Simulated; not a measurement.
# TiSi: the cost of one run

Program: an electronic-structure code. Level of theory: DFT PBE, scalar-relativistic, plane waves, PAW, unless a step names another level. These are calculated values, not measurements.

3 further runs of the same task are left out: 3 set aside as unsound or not needed.

### Step 1. Starting point

Symmetry: Pnma, No. 62, orthorhombic system. The conventional cell has a = 6.535 Å, b = 3.648 Å, c = 5.008 Å, α = 90.00°, β = 90.00°, γ = 90.00°. Ti (site symmetry m) is surrounded by 7 Si at 2.57 to 2.77 Å. Si (site symmetry m) is surrounded by 2 Si at 2.41 Å and 7 Ti at 2.57 to 2.77 Å.

As a file:

```
CELL_PARAMETERS angstrom
6.53501 0.00000 0.00000
0.00000 3.64786 0.00000
0.00000 0.00000 5.00811
ATOMIC_POSITIONS crystal
Ti 0.82387 0.75000 0.87119
Ti 0.17613 0.25000 0.12881
Ti 0.67613 0.25000 0.37119
Ti 0.32387 0.75000 0.62881
Si 0.95607 0.75000 0.35400
Si 0.04393 0.25000 0.64600
Si 0.45607 0.75000 0.14600
Si 0.54393 0.25000 0.85400
```

It came out lowest among 17 distinct ends of the trial cells. At a tolerance of 0.05 Å it has space group Pnma (No. 62).

### Step 2. A stricter relaxation, on the response runs' mesh and smearing

The input, input.yaml:

```yaml
crystal:
  lattice:
    - [6.5350078858, 0.0, 0.0]
    - [0.0, 3.6478613838, 0.0]
    - [0.0, 0.0, 5.0081059538]
  atoms:
    - { symbol: Ti, position: [0.8238742413, 0.75, 0.8711870951] }
    - { symbol: Ti, position: [0.1761257587, 0.25, 0.1288129049] }
    - { symbol: Ti, position: [0.6761257587, 0.25, 0.3711870951] }
    - { symbol: Ti, position: [0.3238742413, 0.75, 0.6288129049] }
    - { symbol: Si, position: [0.956066678, 0.75, 0.3539977869] }
    - { symbol: Si, position: [0.043933322, 0.25, 0.6460022131] }
    - { symbol: Si, position: [0.456066678, 0.75, 0.1460022131] }
    - { symbol: Si, position: [0.543933322, 0.25, 0.8539977869] }
basis:
  ecutwfc: 420
kpoints:
  mp_grid: { grid: [6, 8, 6] }
hamiltonian:
  xc: pbe
scf:
  occupations: { method: gaussian, width: 0.1 }
output:
  forces: true
  stress: true
  eigenvalues: true
relax:
  adjacent_minimum: "off"
  f_tol: 0.001
  max_steps: 60
  cell: { stress_tol: 0.01 }
```

Started as:

```bash
> dft run input.yaml --threads 3 --pin off --max-ram 7680MiB --backend cpu --events-out ev --progress --plain --runs-dir out
```

Q: Estimate wall time and peak memory on 3 threads of Intel Xeon at 2.70GHz, shared host.

About 31 s, with a peak of 0.66 GiB.
